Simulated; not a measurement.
# MgBe2S3: what a guessed cell relaxes into, part 2 of 2

Where does this trial cell of MgBe2S3 go when cell and atoms are let free?

DFT PBE, scalar-relativistic, plane waves, PAW. The steps go on from the part before.

## (4) Final relaxation

The end of the coarse run is made exact in the group found at a tolerance of 0.06 Å and reduced to its primitive cell.

input.yaml

```yaml
crystal:
  lattice:
    - [4.9872808542, 0.0, 0.0]
    - [-2.4936404271, 4.3191119155, 0.0]
    - [0.0, 0.0, 7.1558880984]
  atoms:
    - { symbol: Mg, position: [0.0, 0.0, 0.5] }
    - { symbol: Be, position: [0.0, 0.0, 0.8528889345] }
    - { symbol: Be, position: [0.0, 0.0, 0.1471110655] }
    - { symbol: S, position: [0.5, 0.0, 0.0] }
    - { symbol: S, position: [0.0, 0.5, 0.0] }
    - { symbol: S, position: [0.5, 0.5, 0.0] }
basis:
  ecutwfc: 420
kpoints:
  mp_grid: { grid: [12, 12, 6] }
hamiltonian:
  xc: pbe
scf:
  occupations: { method: gaussian, width: 0.1 }
output:
  forces: true
  stress: true
  eigenvalues: true
  write_density: true
  write_potential: true
  elf: true
  volumetric_format: npy
relax:
  adjacent_minimum: "off"
  f_tol: 0.01
  max_steps: 80
  cell: { stress_tol: 0.05 }
```

The run is started by

```console
> dft run input.yaml --threads 1 --pin off --max-ram 2560MiB --backend cpu --events-out ev --progress --plain --runs-dir out
```

Output (excerpt; [...] marks lines left out):

```text
Warning: RAYON_NUM_THREADS=1 ignored (pool sized by the plan → 1); use --threads N
[...]
Pseudopotentials: kind: paw
Pseudopotential: Mg, paw, valence charge 10, recommended cutoff 420 eV (normal), Mg.paw
Pseudopotential: Be, paw, valence charge 2, recommended cutoff 420 eV (normal), Be.paw
Pseudopotential: S, paw, valence charge 6, recommended cutoff 420 eV (normal), S.paw
Functional definition: PBE
[...]
Crystal: 6 atoms, lattice volume = 154.142 Å³
Basis set: ecut = 420 eV, 2993 PW (Γ), exchange–correlation on 72×72×96 points (8 copies of the dense FFT grid, shifted against one another)
Bands: 22, of which v1, the nominal top of the filled ones, is band 16 counted from 1 (15 counted from 0)
Symmetry: 24 space group operations
Space group: P6/mmm (ITA 191), of the structure as read, at distance tolerance 5.4e-5 Å
k-points: 76 of 864
[...]
--- Band table (eV; the first three rows and the last of 76) ---
[... band rows left out ...]
[...]
--- Relaxed structure (3 steps of the walk, 3 accepted, 1 SCFs on fresh bases) ---
  F+E_penalty+E_count = -4810.14559159 eV   max|allowed force component| = 7.399e-3 eV/Å   (the final SCF, on the basis selected at the relaxed cell)
  cell:  # Å, volume = 151.8071 Å³
    - [4.939520133261007, 0.0, 1.9108463205530316e-33]
    - [-2.4697600666305033, 4.277749917908729, -4.278034521807967e-33]
    - [5.483469988129001e-33, -5.50488979277013e-33, 7.184423217481079]
  atoms:
    - { symbol: Mg, position: [-3.6472472873862296e-35, -1.2337970925402788e-35, 0.5] }
    - { symbol: Be, position: [-1.2708576961752452e-35, -2.6409063884326863e-34, 0.8514107501320232] }
    - { symbol: Be, position: [1.2103496533356675e-35, 2.2640902411109707e-34, 0.14858924986797684] }
    - { symbol: S, position: [0.5000000000000001, 3.454631859112776e-36, -2.1382117680737565e-50] }
    - { symbol: S, position: [-5.551115123125783e-17, 0.5, 4.276423536147513e-50] }
    - { symbol: S, position: [0.5, 0.5, -2.1382117680737565e-50] }
```

It took 77 s on 1 thread of Arm Neoverse V1, shared host; peak memory 0.52 GiB.

Relaxation path:

```csv
step,E - E(step 1) (eV/cell),largest force component (eV/Å),pressure (GPa),volume (Å³)
1,0.0000,0.1069,-0.49,154.14
2,-0.0072,0.0187,-0.22,152.77
3,-0.0091,0.0075,0.02,151.81
4,-0.0090,0.0074,0.02,151.81
```

Step 1 is the start. Step 4 repeats the geometry before it on a plane-wave basis chosen anew for that cell, so its energy need not be comparable with the rows above.

|  | before | after | change |
| --- | --- | --- | --- |
| a (Å) | 4.987 | 4.940 | -1.0 % |
| b (Å) | 4.987 | 4.940 | -1.0 % |
| c (Å) | 7.156 | 7.184 | +0.4 % |
| volume (Å³/atom) | 25.69 | 25.30 | -1.5 % |
| shortest distance (Å) | 2.105 | 2.135 | +1.4 % |
| space group (0.01 Å) | P6/mmm | P6/mmm | same |

Forces and stress were held to the start's 24 operations: a distortion of lower symmetry was not tested.

Density in a lattice plane of the grid's cell (edges 4.94 and 7.18 Å, at 0.000 of the third edge), which holds Mg and Be and S.

Ten even steps from ' ' (0.01 e/Å³) to '@' (31.42 e/Å³):
```
                                
                                
                                
                                
                                
                                
                                
                                
--..                          ..
@@++                          ++
--..                          ..
                                
                                
                                
                                
                                
                                
                                
                                
                                
```
Columns run along the first of these edges and rows up along the second, over one cell in 16 and 20 even steps from the bottom left corner. Atoms in the plane (fractional): Mg at (1.00, 0.50), Be at (1.00, 0.85), Be at (0.00, 0.15), S at (0.50, 0.00).

ELF in the same plane.

Values, 12 rows by 8 columns:
```
0.32 0.45 0.42 0.87 0.90 0.87 0.42 0.45
0.00 0.15 0.27 0.64 0.86 0.64 0.27 0.15
0.97 0.90 0.38 0.12 0.23 0.12 0.38 0.90
0.87 0.95 0.75 0.10 0.02 0.10 0.75 0.95
0.35 0.09 0.48 0.18 0.01 0.18 0.48 0.09
0.17 0.36 0.15 0.17 0.01 0.17 0.15 0.36
0.35 0.09 0.48 0.18 0.01 0.18 0.48 0.09
0.87 0.95 0.75 0.10 0.02 0.10 0.75 0.95
0.97 0.90 0.38 0.12 0.23 0.12 0.38 0.90
0.00 0.15 0.27 0.64 0.86 0.64 0.27 0.15
0.32 0.45 0.42 0.87 0.90 0.87 0.42 0.45
0.89 0.61 0.45 0.70 0.00 0.70 0.45 0.61
```
Columns run along the first of these edges and rows up along the second, over one cell in 8 and 12 even steps from the bottom left corner. Atoms in the plane (fractional): Mg at (1.00, 0.50), Be at (1.00, 0.85), Be at (0.00, 0.15), S at (0.50, 0.00).

Both are smooth fields of the valence electrons: close to the nuclei they are not physical.

Maxima of ELF outside the ion cores: 0.99 on the Be–Mg line, 1.1 Å from Be; 0.93 beside S, off the lines to its neighbours, 0.8 Å from S; 0.89 on the Be–Be line, 1.1 Å from Be.

## (5) Results

What follows sums up all 2 parts. Changes of volume or cell count from the first structure of part 1.

| quantity | value |
| --- | --- |
| symmetry at the end (tolerance 0.05 Å) | space group P6/mmm (No. 191) |
| conventional cell | a = 4.940 Å, b = 4.940 Å, c = 7.184 Å, α = 90.00°, β = 90.00°, γ = 120.00° |
| volume | 25.30 Å³/atom |
| energy over the elements | +0.90 eV/atom |
| gap on the mesh | none (metal) |

What this shows: The space group P6/mmm (No. 191) is kept, and the volume per atom grows by 40.2 % from the first guess. With a positive formation energy it can't be a ground state. No finished test with a distortion of lower symmetry is shown, so the end may be a saddle point. Spin polarisation is off in the runs that give these values; a magnetic solution could lie lower.
